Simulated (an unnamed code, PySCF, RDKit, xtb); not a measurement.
# AlSn2H4O+: from the formula to a structure, part 2 of 2

Only the formula AlSn2H4O+ is given (charge +1). Aim: find the structure of lowest free energy at 298.15 K, then its properties.

xtb, the unnamed code and PySCF; isolated molecules.

## (12) c106ar at CCSD(T)/def2-SVP

Contents of input.yaml:

```yaml
crystal:
  periodic: [false, false, false]
  atoms:
    - {symbol: Al, position_ang: [1.069643, -2.306767, -0.874766]}
    - {symbol: O, position_ang: [0.006912, -0.866255, -0.608945]}
    - {symbol: Sn, position_ang: [-1.955173, -1.712470, 0.106690]}
    - {symbol: Sn, position_ang: [-0.689903, -4.340300, 0.087851]}
    - {symbol: H, position_ang: [0.249624, 0.074244, -0.649313]}
    - {symbol: H, position_ang: [-2.342835, -0.327099, 1.087271]}
    - {symbol: H, position_ang: [-0.893821, -2.799818, 1.402924]}
    - {symbol: H, position_ang: [2.513647, -1.994188, -1.420484]}
basis:
  gaussian:
    orbitals: def2-SVP
total_charge: 1
correlation:
  method: ccsd_t
  frozen_orbitals: {Al: 5, Sn: 4, H: 0, O: 1}
```

Started as:

```console
$ dft run input.yaml --threads 2 --pin off --max-ram 4350MiB --events-out events.jsonl --progress --plain --runs-dir runs
```

The program printed (excerpt; [...] marks lines left out):

```text
Warning: RAYON_NUM_THREADS=2 ignored (pool sized by the plan → 2); use --threads N
Functional definition: HF
  name "HF"
[...]
1177 factors; integrals over basis functions are off by at most 9.5e-4 eV
[...]
mean field -20285.79595719 eV, -745.4892512203 hartree, gradient 1.3e-6 eV, S^2 0.000000; 0 other end points of the search recorded, 0 dependent functions left out
14 core orbitals not correlated: weight in the atoms' cores, before any rotation towards them, 1.000 or more for the frozen orbitals, at most 0.000 for the correlated occupied ones
reference -20285.79595719 eV, -745.4892512203 hartree; 20, 20 occupied and 70, 70 virtual orbitals, 1177 factors
second order -11.97018777 eV of doubles, -0.00000000 eV of singles
cycle   1  -12.63001633 eV  change   -6.6e-1 eV  update   1.1e-1
[...]
cycle  10  -13.19948408 eV  change    3.7e-5 eV  update   3.3e-5
perturbative correction -0.43805996 eV, -0.0160984064 hartree
Total energy: -20299.43350122 eV, -745.9904217198 hartree
```

It took 17 s on 2 threads of Arm Neoverse V1, shared host.

For c071ar, c011ar the log finds that unrestricted Hartree-Fock orbitals lie lower, a sign to watch the closed-shell reference there.

## (13) The ranking

Energies in kcal/mol from c071ar; G adds the thermal terms to the CCSD(T)/def2-SVP + MP2/def2-TZVPP - MP2/def2-SVP energy.

```csv
label,SMILES,spin,B3LYP-D3(BJ)/def2-SVP,HF/def2-SVP,MP2/def2-SVP,CCSD(T)/def2-SVP + MP2/def2-TZVPP - MP2/def2-SVP,G,share at equilibrium,T1
c071ar,[H]1[AlH][OH][SnH][Sn]1 ‡,singlet,0.0,0.0,0.0,0.0,0.0,57.3 %,0.017
c106ar,[H]1[Sn]2[AlH][OH][SnH]12 ‡,singlet,0.1,-4.8,-1.0,0.0,0.2,42.7 %,0.014
c011ar,[AlH2][Sn]1[H][Sn][OH]1 ‡,singlet,22.3,22.1,25.6,24.0,22.2,< 0.1 %,0.018
```

‡ marks the bonded skeleton alone, with all bonds drawn single: no Lewis structure was assigned that passes a check against the bond lengths.

Lowest found: c071ar, `[H]1[AlH][OH][SnH][Sn]1` ‡, a singlet of point group C1. Bond lengths: Al1–O2 1.781 Å, O2–Sn3 2.283 Å, Sn3–Sn4 2.955 Å, O2–H5 0.969 Å, Sn3–H6 1.748 Å, Al1–H7 1.559 Å, Al1–H8 1.749 Å. Some angles: Al1–O2–Sn3 94.8°, O2–Sn3–Sn4 89.2°, Al1–O2–H5 132.3°, Sn3–O2–H5 127.1°, O2–Al1–H7 124.9°, O2–Al1–H8 104.2°.

```xyz
8

Al    0.1591   -2.3533   -0.9742
O    -1.0206   -2.6319    0.3308
Sn   -0.7513   -0.5704    1.2735
Sn    2.0098   -0.4960    0.2236
H    -1.7971   -3.2083    0.3960
H    -2.1947    0.0836    0.5361
H    -0.0085   -2.8361   -2.4475
H     1.7127   -2.4436   -0.1751
```

‡ marks the bonded skeleton alone, with all bonds drawn single: no Lewis structure was assigned that passes a check against the bond lengths.

## (14) Density, orbitals and dipole (PBE0/def2-TZVPD)

Contents of input.yaml:

```yaml
crystal:
  periodic: [false, false, false]
  atoms:
    - {symbol: Al, position_ang: [0.159063, -2.353325, -0.974154]}
    - {symbol: O, position_ang: [-1.020565, -2.631891, 0.330840]}
    - {symbol: Sn, position_ang: [-0.751343, -0.570398, 1.273497]}
    - {symbol: Sn, position_ang: [2.009811, -0.495978, 0.223565]}
    - {symbol: H, position_ang: [-1.797148, -3.208338, 0.396030]}
    - {symbol: H, position_ang: [-2.194738, 0.083601, 0.536074]}
    - {symbol: H, position_ang: [-0.008548, -2.836145, -2.447462]}
    - {symbol: H, position_ang: [1.712749, -2.443588, -0.175054]}
basis:
  gaussian: {orbitals: def2-TZVPD}
total_charge: 1
hamiltonian: {xc: pbe0}
output: {forces: true, orbitals: {seedname: orbitals}}
```

Started as:

```console
$ dft run input.yaml --threads 2 --pin off --max-ram 4350MiB --events-out events.jsonl --progress --plain --runs-dir runs
```

The program printed (excerpt; [...] marks lines left out):

```text
Warning: RAYON_NUM_THREADS=2 ignored (pool sized by the plan → 2); use --threads N
Functional definition: PBE0
  name "PBE0"
[...]
1658 factors; their error is unknown
[...]
mean field -20363.15871027 eV, -748.3322799578 hartree, gradient 2.6e-5 eV, S^2 0.000000; 0 other end points of the search recorded, 0 dependent functions left out
[...]
reference -20363.15875330 eV, -748.3322815390 hartree; 34, 34 occupied and 197, 197 virtual orbitals, 1658 factors
[...]
Atom 3 at     2.009811    -0.495978     0.223565 Å, force    -0.355087    -0.270641    -0.002827 eV/Å
Atom 4 at    -1.797148    -3.208338     0.396030 Å, force     0.288855     0.253687    -0.089686 eV/Å
Atom 5 at    -2.194738     0.083601     0.536074 Å, force     0.167273    -0.085442     0.118070 eV/Å
Atom 6 at    -0.008548    -2.836145    -2.447462 Å, force     0.023331    -0.027635    -0.029187 eV/Å
Atom 7 at     1.712749    -2.443588    -0.175054 Å, force     0.105138     0.155368     0.085107 eV/Å
Dipole moment:    -0.180692    -0.318219    -0.166229 e Å
```

Wall time 15 s (2 threads of Arm Neoverse V1, shared host); peak memory 0.78 GiB.

## (15) Frequencies after a tight-binding relaxation (GFN2-xTB)

Contents of start.xyz:

```xyz
8
c071ar
Al     0.159063    -2.353325    -0.974154
O     -1.020565    -2.631891     0.330840
Sn    -0.751343    -0.570398     1.273497
Sn     2.009811    -0.495978     0.223565
H     -1.797148    -3.208338     0.396030
H     -2.194738     0.083601     0.536074
H     -0.008548    -2.836145    -2.447462
H      1.712749    -2.443588    -0.175054
```

Started as:

```console
$ xtb start.xyz --gfn 2 --ohess tight --chrg 1
```

The program printed (excerpt; [...] marks lines left out):

```text
[...]
         ::                     SUMMARY                     ::
         :::::::::::::::::::::::::::::::::::::::::::::::::::::
         :: total energy             -11.081423182027 Eh    ::
         :: gradient norm              0.000133813957 Eh/a0 ::
         :: HOMO-LUMO gap              1.369607930547 eV    ::
         ::.................................................::
         :: SCC energy               -11.117529985536 Eh    ::
         :: -> isotropic ES            0.121443601297 Eh    ::
         :: -> anisotropic ES         -0.003708212168 Eh    ::
         :: -> anisotropic XC         -0.005813067123 Eh    ::
         :: -> dispersion             -0.006144147950 Eh    ::
         :: repulsion energy           0.036106803508 Eh    ::
         :: add. restraining           0.000000000000 Eh    ::
         :: total charge               1.000000000000 e     ::
         :::::::::::::::::::::::::::::::::::::::::::::::::::::
[...]
          | TOTAL ENERGY              -11.081423182019 Eh   |
          | TOTAL ENTHALPY            -11.041940496837 Eh   |
          | TOTAL FREE ENERGY         -11.085747864844 Eh   |
          | GRADIENT NORM               0.000133822062 Eh/α |
[...]
```

## (16) Electronic excitations (TD-B3LYP/def2-SVPD)

An in-house driver calls PySCF's response routines at TD-B3LYP/def2-SVPD; it has no typed input.

The program printed:

```text
coarse grid: 37472 points
cycle   1  E = -743.5532905198  dE = -4.097e+01  |g| = 3.813e+00  |ddm| = 2.032e+01
cycle   2  E = -615.1618869831  dE =  1.284e+02  |g| = 1.504e+01  |ddm| = 1.358e+02
cycle   3  E = -748.1141838840  dE = -1.330e+02  |g| = 8.375e-01  |ddm| = 1.385e+02
cycle   4  E = -748.1904314488  dE = -7.625e-02  |g| = 7.784e-01  |ddm| = 3.689e+00
cycle   5  E = -748.4816064118  dE = -2.912e-01  |g| = 2.443e-01  |ddm| = 2.430e+00
cycle   6  E = -748.4910587383  dE = -9.452e-03  |g| = 1.898e-01  |ddm| = 9.882e-01
cycle   7  E = -748.5057573328  dE = -1.470e-02  |g| = 3.804e-02  |ddm| = 4.639e-01
cycle   8  E = -748.5063999191  dE = -6.426e-04  |g| = 1.566e-02  |ddm| = 2.034e-01
cycle   9  E = -748.5065079273  dE = -1.080e-04  |g| = 4.297e-03  |ddm| = 4.170e-02
cycle  10  E = -748.5065134531  dE = -5.526e-06  |g| = 1.301e-03  |ddm| = 1.642e-02
final grid: 72680 points
cycle  11  E = -748.5065021657  dE =  1.804e-07  |g| = 1.543e-03  |ddm| = 1.602e-02
cycle  12  E = -748.5065015384  dE =  6.273e-07  |g| = 2.017e-03  |ddm| = 1.657e-02
cycle  13  E = -748.5065031003  dE = -1.562e-06  |g| = 1.739e-04  |ddm| = 9.509e-03
cycle  14  E = -748.5065031120  dE = -1.168e-08  |g| = 5.618e-05  |ddm| = 4.706e-04
cycle  15  E = -748.5065031135  dE = -1.534e-09  |g| = 8.534e-06  |ddm| = 1.553e-04
cycle  16  E = -748.5065031135  dE = -3.274e-11  |g| = 3.411e-06  |ddm| = 3.036e-05
converged SCF energy = -748.5065031135

Static polarisability (au): isotropic 124.386, principal 85.932 124.928 162.297

Singlet excitations
state   eV       nm        f      main configurations
  1   1.8727    662.1   0.02387   H->L 0.92
  2   2.6841    461.9   0.00335   H->L+1 0.98
  3   3.4101    363.6   0.03405   H-1->L 0.78, H->L+2 0.09
  4   3.5514    349.1   0.01056   H->L+2 0.89
  5   4.2175    294.0   0.00224   H-1->L+1 0.97
  6   4.4454    278.9   0.14719   H->L+3 0.51, H-2->L 0.31
  7   4.4573    278.2   0.05963   H-2->L 0.67, H->L+3 0.26
  8   4.8275    256.8   0.14979   H->L+4 0.82

Triplet excitations (Tamm-Dancoff, eV): 0.9331 2.1567 2.5221
```

The roots found:

```csv
excited state,energy (eV),strength
1,1.873,0.0239
2,2.684,0.0034
3,3.410,0.0340
4,3.551,0.0106
5,4.218,0.0022
6,4.445,0.1472
7,4.457,0.0596
8,4.827,0.1498
```

## (17) One electron fewer at the same geometry (PBE0/def2-TZVPD)

Changes to input.yaml since step 14:

```diff
@@ -13,4 +13,4 @@
   gaussian: {orbitals: def2-TZVPD}
-total_charge: 1
 hamiltonian: {xc: pbe0}
-output: {forces: true, orbitals: {seedname: orbitals}}
+magnetization: {spin_polarized: true, initial_magnetization: 1}
+total_charge: 2
```

Started as:

```console
$ dft run input.yaml --threads 2 --pin off --max-ram 4350MiB --events-out events.jsonl --progress --plain --runs-dir runs
```

The program printed (excerpt; [...] marks lines left out):

```text
Warning: RAYON_NUM_THREADS=2 ignored (pool sized by the plan → 2); use --threads N
[... 2 set-up lines as earlier in the session ...]
[...]
1658 factors; their error is unknown
[...]
mean field -20351.06247335 eV, -747.8877514500 hartree, gradient 4.0e-5 eV, S^2 0.764678; 2 other end points of the search recorded, 0 dependent functions left out
reference -20351.06252007 eV, -747.8877531668 hartree; 34, 33 occupied and 197, 198 virtual orbitals, 1658 factors
Total energy: -20351.06252007 eV, -747.8877531668 hartree
```

It took 25 s on 2 threads of Arm Neoverse V1, shared host; peak memory 0.97 GiB.

Difference from the parent: 12.10 eV.

## (18) One electron more at the same geometry (PBE0/def2-TZVPD)

Changes to input.yaml since step 17:

```diff
@@ -12,5 +12,10 @@
 basis:
-  gaussian: {orbitals: def2-TZVPD}
-hamiltonian: {xc: pbe0}
-magnetization: {spin_polarized: true, initial_magnetization: 1}
-total_charge: 2
+  gaussian:
+    orbitals: def2-TZVPD
+magnetization:
+  spin_polarized: true
+  initial_magnetization: 1
+hamiltonian:
+  xc: pbe0
+scf:
+  lower_state_search: "off"
```

Started as:

```console
$ dft run input.yaml --threads 2 --pin off --max-ram 4350MiB --events-out events.jsonl --progress --plain --runs-dir runs
```

The program printed (excerpt; [...] marks lines left out):

```text
Warning: RAYON_NUM_THREADS=2 ignored (pool sized by the plan → 2); use --threads N
[... 2 set-up lines as earlier in the session ...]
[...]
1658 factors; their error is unknown
[...]
mean field -20369.27286933 eV, -748.5569711588 hartree, gradient 2.4e-6 eV, S^2 0.766928; 0 other end points of the search recorded, 0 dependent functions left out
reference -20369.27291269 eV, -748.5569727524 hartree; 35, 34 occupied and 196, 197 virtual orbitals, 1658 factors
Total energy: -20369.27291269 eV, -748.5569727524 hartree
Checks for a lower state left out: stability, starts, cluster_reference, orbital_swaps, neighbouring_geometries, increment
```

Run time: 16 s. Hardware: 2 threads of Arm Neoverse V1, shared host; peak memory 0.86 GiB.

Parent less the species with the added electron: 6.11 eV.

## (19) The triplet at the same geometry (PBE0/def2-TZVPD)

Contents of input.yaml:

```yaml
crystal:
  periodic: [false, false, false]
  atoms:
    - symbol: Al
      position_ang: [0.159063, -2.353325, -0.974154]
    - symbol: O
      position_ang: [-1.020565, -2.631891, 0.330840]
    - symbol: Sn
      position_ang: [-0.751343, -0.570398, 1.273497]
    - symbol: Sn
      position_ang: [2.009811, -0.495978, 0.223565]
    - symbol: H
      position_ang: [-1.797148, -3.208338, 0.396030]
    - symbol: H
      position_ang: [-2.194738, 0.083601, 0.536074]
    - symbol: H
      position_ang: [-0.008548, -2.836145, -2.447462]
    - symbol: H
      position_ang: [1.712749, -2.443588, -0.175054]
basis:
  gaussian:
    orbitals: def2-TZVPD
hamiltonian:
  xc: pbe0
magnetization:
  spin_polarized: true
  initial_magnetization: 2
total_charge: 1
```

Started as:

```console
$ dft run input.yaml --threads 2 --pin off --max-ram 4350MiB --events-out events.jsonl --progress --plain --runs-dir runs
```

The program printed (excerpt; [...] marks lines left out):

```text
Warning: RAYON_NUM_THREADS=2 ignored (pool sized by the plan → 2); use --threads N
[... 2 set-up lines as earlier in the session ...]
[...]
1658 factors; their error is unknown
[...]
mean field -20362.31470163 eV, -748.3012632124 hartree, gradient 5.0e-5 eV, S^2 2.009409; 2 other end points of the search recorded, 0 dependent functions left out
reference -20362.31474800 eV, -748.3012649163 hartree; 35, 33 occupied and 196, 198 virtual orbitals, 1658 factors
Total energy: -20362.31474800 eV, -748.3012649163 hartree
```

Run time: 23 s. Hardware: 2 threads of Arm Neoverse V1, shared host; peak memory 0.97 GiB.

It lies 0.84 eV above the singlet.

## (20) Outcome

This closing draws on all 2 parts.

```
                                                        quantity                                                                               value
                                          lowest structure found                                              [H]1[AlH][OH][SnH][Sn]1 ‡, singlet, C1
                                                   next finalist                      [H]1[Sn]2[AlH][OH][SnH]12 ‡, singlet, 0.2 kcal/mol higher in G
                       share at equilibrium, among the finalists                                                                              57.3 %
                                                          funnel  65 starts, 50 minima at GFN2-xTB, 9 screening runs, 3 rescued, 3 relaxed, 3 ranked
harmonic wavenumbers, lowest and highest (B3LYP-D3(BJ)/def2-SVP)                                                                    76 and 3812 cm⁻¹
                             rotational constants, same geometry                                                      0.07032, 0.02917, 0.02114 cm⁻¹
                                   HOMO energy (PBE0/def2-TZVPD)                                                                           -10.40 eV
                                   LUMO energy (PBE0/def2-TZVPD)                                                                            -7.71 eV
                                 HOMO–LUMO gap (PBE0/def2-TZVPD)                                                                             2.69 eV
                          lowest excitation (TD-B3LYP/def2-SVPD)                                                                 1.87 eV (f = 0.024)
                    strongest of the states computed, same level                                                                 4.83 eV (f = 0.150)
             lowest triplet excitation, same level, Tamm-Dancoff                                                                             0.93 eV
                                      vertical ionisation energy                                                                            12.10 eV
                  vertical recombination energy (electron added)                                                                             6.11 eV
                                   vertical triplet less singlet                                                                            +0.84 eV
```

In words: The lowest structure found is `[H]1[AlH][OH][SnH][Sn]1` ‡. Its margin of 0.2 kcal/mol is inside the likely error of CCSD(T)/def2-SVP + MP2/def2-TZVPP - MP2/def2-SVP with harmonic terms (about 1.5 kcal/mol), so the order of the first two is not settled. B3LYP-D3(BJ)/def2-SVP already puts its bonding pattern lowest among the structures in one piece; HF/def2-SVP and MP2/def2-SVP favour the singlet [H]1[Sn]2[AlH][OH][SnH]12 ‡. Spin-orbit coupling, which matters for elements this heavy, is left out. Lowest found is not proven lowest: the search is finite, and each finalist counts with one conformer. Patterns outside the rules of the enumeration were met only by chance.

‡ marks the bonded skeleton alone, with all bonds drawn single: no Lewis structure was assigned that passes a check against the bond lengths.
